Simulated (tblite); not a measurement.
# IPEA1-xTB run of C3H5In (SMILES CC#[C][InH2])

What is the energy change on altering one bond length of C3H5In at IPEA1-xTB? The job is set up through a Python script.

Program for the calculation: tblite 0.8.0.

17 further runs of the same task are left out: 17 set aside as unsound or not needed.

### 1 The molecule

C3H5In has 9 atoms, charge 0, and is taken as a singlet. As SMILES, `CC#[C][InH2]`. The shape comes from GFN2-xTB, which is rough for such elements, and wasn't checked as a minimum.

Bond lengths: C1–C2 1.450 Å, C2–C3 1.210 Å, C3–In4 2.126 Å, C1–H5 1.090 Å, C1–H6 1.090 Å, C1–H7 1.090 Å, In4–H8 1.722 Å, In4–H9 1.721 Å. Some angles: C1–C2–C3 179.9°, C2–C3–In4 179.8°, C2–C1–H5 110.0°, C2–C1–H6 109.9°, C2–C1–H7 110.0°, C3–In4–H8 121.0°, C3–In4–H9 121.0°, H5–C1–H6 108.9°, H5–C1–H7 109.0°, H6–C1–H7 109.0°.

### 2 Energy and gradient at IPEA1-xTB

Contents of start.xyz:

```xyz
9
start geometry
C      1.585680    -0.187680     1.401960
C      0.503280    -0.057510     0.445960
C     -0.399190     0.052300    -0.352190
In    -1.985820     0.236450    -1.755590
H      1.325050     0.319430     2.330730
H      1.769790    -1.240700     1.613700
H      2.495130     0.256700     0.998350
H     -1.718760     0.922060    -3.312060
H     -3.575150    -0.301040    -1.370860
```

Contents of xtb_job.py:

```python
import json
import numpy as np
from tblite.interface import Calculator
from tblite.interface import symbols_to_numbers

symbols = list(map(str, np.loadtxt("start.xyz", skiprows=2, usecols=0, dtype=str, ndmin=1)))
numbers = np.array(symbols_to_numbers(symbols))
positions = np.loadtxt("start.xyz", skiprows=2, usecols=(1, 2, 3), ndmin=2) / 0.52917721

calculator = Calculator("IPEA1-xTB", numbers, positions, charge=0, uhf=0)
calculator.set("verbosity", 0)
calculator.set("accuracy", 0.1)
calculator.add("spin-polarization", 1.0)
sp = calculator.singlepoint()

print(f"Energy: {sp.get('energy'):.8f} Eh")
eps = np.atleast_2d(sp.get("orbital-energies")) * 27.211386
occ = np.atleast_2d(sp.get("orbital-occupations"))
filled = occ.sum(axis=0) if eps.shape[0] == 1 else occ[0]
homo = np.nonzero(filled > 0.5)[0].max()
print("  MO   occupation   energy/eV")
for i in range(max(0, homo - 4), min(eps.shape[1], homo + 5)):
    print(f"{i + 1:4d} {filled[i]:10.4f} {eps[0, i]:12.4f}")
mu = sp.get("dipole") * 2.541746
print(f"|mu|: {np.linalg.norm(mu):.4f} D, components " + " ".join(f"{c:.4f}" for c in mu))
q = sp.get("charges")
g = sp.get("gradient")
print("atom     charge      dE/dx        dE/dy        dE/dz   (Eh/bohr)")
for i, s in enumerate(symbols):
    print(f"{s:<2}{i + 1:<3} {q[i]:9.4f} {g[i, 0]:12.7f} {g[i, 1]:12.7f} {g[i, 2]:12.7f}")
print(f"gradient norm {np.linalg.norm(g):.6f} Eh/bohr")
out = {k: np.asarray(sp.get(k)).tolist() for k in ("energy", "gradient", "charges", "dipole", "orbital-energies", "orbital-occupations")}
out.update(symbols=symbols, positions=(positions * 0.529177210903).tolist())
json.dump(out, open("results.json", "w"))
```

Launch:

```sh
python xtb_job.py
```

The log of the run:

```text
Energy: -11.37567425 Eh
  MO   occupation   energy/eV
   6     1.0000     -15.3065
   7     1.0000     -12.9380
   8     1.0000     -12.7989
   9     1.0000     -12.3255
  10     1.0000     -12.1885
  11     0.0000      -6.7394
  12     0.0000      -6.2603
  13     0.0000      -5.7255
  14     0.0000      -5.3266
|mu|: 2.0280 D, components 1.5097 -0.1779 1.3423
atom     charge      dE/dx        dE/dy        dE/dz   (Eh/bohr)
C 1     -0.0479    0.0037425   -0.0005204    0.0034299
C 2     -0.0081   -0.0189095    0.0022316   -0.0166959
C 3     -0.0896    0.0076036   -0.0009420    0.0066780
In4      0.1655    0.0197456   -0.0022244    0.0175708
H 5      0.0455   -0.0012176   -0.0002477   -0.0020864
H 6      0.0456   -0.0016094    0.0011586   -0.0015227
H 7      0.0450   -0.0023016   -0.0002205   -0.0010082
H 8     -0.0779   -0.0010356    0.0020450   -0.0058409
H 9     -0.0779   -0.0060180   -0.0012802   -0.0005247
gradient norm 0.039626 Eh/bohr
```

Run time: 0.37 s. Hardware: 1 thread of Intel Xeon at 2.50GHz (Skylake/Cascade Lake), shared host.

### 3 The distorted shape, same level

Contents of xtb_job.py:

```python
import json
import numpy as np
from tblite.interface import Calculator
from tblite.interface import symbols_to_numbers

geometry = """
C      2.062485    -0.026431     1.286540
C      0.980085     0.103739     0.330540
C      0.077615     0.213549    -0.467610
In    -1.509015     0.397699    -1.871010
H      1.801855     0.480679     2.215310
H      2.246595    -1.079451     1.498280
H      2.971935     0.417949     0.882930
H     -1.241955     1.083309    -3.427480
H     -3.575150    -0.301040    -1.370860
"""
lines = [l.split() for l in geometry.strip().splitlines()]
symbols = [l[0] for l in lines]
numbers = np.array(symbols_to_numbers(symbols))
positions = np.array([l[1:4] for l in lines], float) / 0.52917721

xtb = Calculator("IPEA1-xTB", numbers, positions, charge=0, uhf=0)
xtb.set("verbosity", 0)
xtb.set("accuracy", 0.1)
xtb.add("spin-polarization", 1.0)
result = xtb.singlepoint()

print(f"total energy: {result.get('energy') * 27.211386:.8f} eV")
eps = np.atleast_2d(result.get("orbital-energies")) * 27.211386
occ = np.atleast_2d(result.get("orbital-occupations"))
filled = occ.sum(axis=0) if eps.shape[0] == 1 else occ[0]
homo = np.nonzero(filled > 0.5)[0].max()
print("  MO   occupation   energy/eV")
for i in range(max(0, homo - 4), min(eps.shape[1], homo + 5)):
    print(f"{i + 1:4d} {filled[i]:10.4f} {eps[0, i]:12.4f}")
mu = result.get("dipole") * 2.541746
print(f"Dipole moment: {np.linalg.norm(mu):.4f} D, components " + " ".join(f"{c:.4f}" for c in mu))
q = result.get("charges")
g = result.get("gradient")
print("atom     charge      dE/dx        dE/dy        dE/dz   (Eh/bohr)")
for i, s in enumerate(symbols):
    print(f"{s:<2}{i + 1:<3} {q[i]:9.4f} {g[i, 0]:12.7f} {g[i, 1]:12.7f} {g[i, 2]:12.7f}")
print(f"gradient norm {np.linalg.norm(g):.6f} Eh/bohr")
out = {k: np.asarray(result.get(k)).tolist() for k in ("energy", "gradient", "charges", "dipole", "orbital-energies", "orbital-occupations")}
out.update(symbols=symbols, positions=(positions * 0.529177210903).tolist())
json.dump(out, open("results.json", "w"))
```

Launch:

```sh
python xtb_job.py
```

The log of the run:

```text
total energy: -308.41588370 eV
  MO   occupation   energy/eV
   6     1.0000     -15.3567
   7     1.0000     -12.9629
   8     1.0000     -12.4633
   9     1.0000     -12.3827
  10     1.0000     -12.0859
  11     0.0000      -7.4519
  12     0.0000      -6.3419
  13     0.0000      -5.6985
  14     0.0000      -5.2466
Dipole moment: 3.5585 D, components 3.4362 0.5152 0.7682
atom     charge      dE/dx        dE/dy        dE/dz   (Eh/bohr)
C 1     -0.0469    0.0034587   -0.0008779    0.0041735
C 2     -0.0057   -0.0161097    0.0024401   -0.0155707
C 3     -0.0831    0.0082176    0.0003518    0.0038445
In4      0.1553    0.0575203    0.0105866    0.0083252
H 5      0.0471   -0.0010066   -0.0003187   -0.0019152
H 6      0.0472   -0.0014435    0.0011687   -0.0013339
H 7      0.0467   -0.0023540   -0.0002200   -0.0010456
H 8     -0.0514    0.0042738    0.0044729   -0.0087200
H 9     -0.1090   -0.0525567   -0.0176034    0.0122423
gradient norm 0.086391 Eh/bohr
```

It took 0.34 s on 1 thread of Intel Xeon at 2.50GHz (Skylake/Cascade Lake), shared host.

### 4 Summary of results

Level: IPEA1-xTB.

| quantity | value |
| --- | --- |
| first shape: total energy | -11.37567 Eh |
| first shape: dipole moment | 2.03 D |
| first shape: HOMO energy | -12.19 eV |
| first shape: LUMO energy | -6.74 eV |
| first shape: HOMO–LUMO gap | 5.45 eV |
| first shape: largest force on an atom | 1.364 eV/Å |
| distorted shape: total energy | -11.33407 Eh |
| distorted shape: dipole moment | 3.56 D |
| distorted shape: HOMO energy | -12.09 eV |
| distorted shape: LUMO energy | -7.45 eV |
| distorted shape: HOMO–LUMO gap | 4.63 eV |
| distorted shape: largest force on an atom | 3.038 eV/Å |
| energy change with the In4–H9 bond stretched from 1.721 to 2.238 Å | 1.132 eV |

In words: With the In4–H9 bond stretched from 1.721 to 2.238 Å the energy rises by 1.13 eV (109 kJ/mol). The first shape isn't relaxed at this level, so the change isn't measured from a minimum. The largest force (first shape) is 1.36 eV/Å: the shape isn't a stationary point for this species at this level. Mulliken charges (distorted shape) run from -0.11 on H9 to +0.16 on In4.
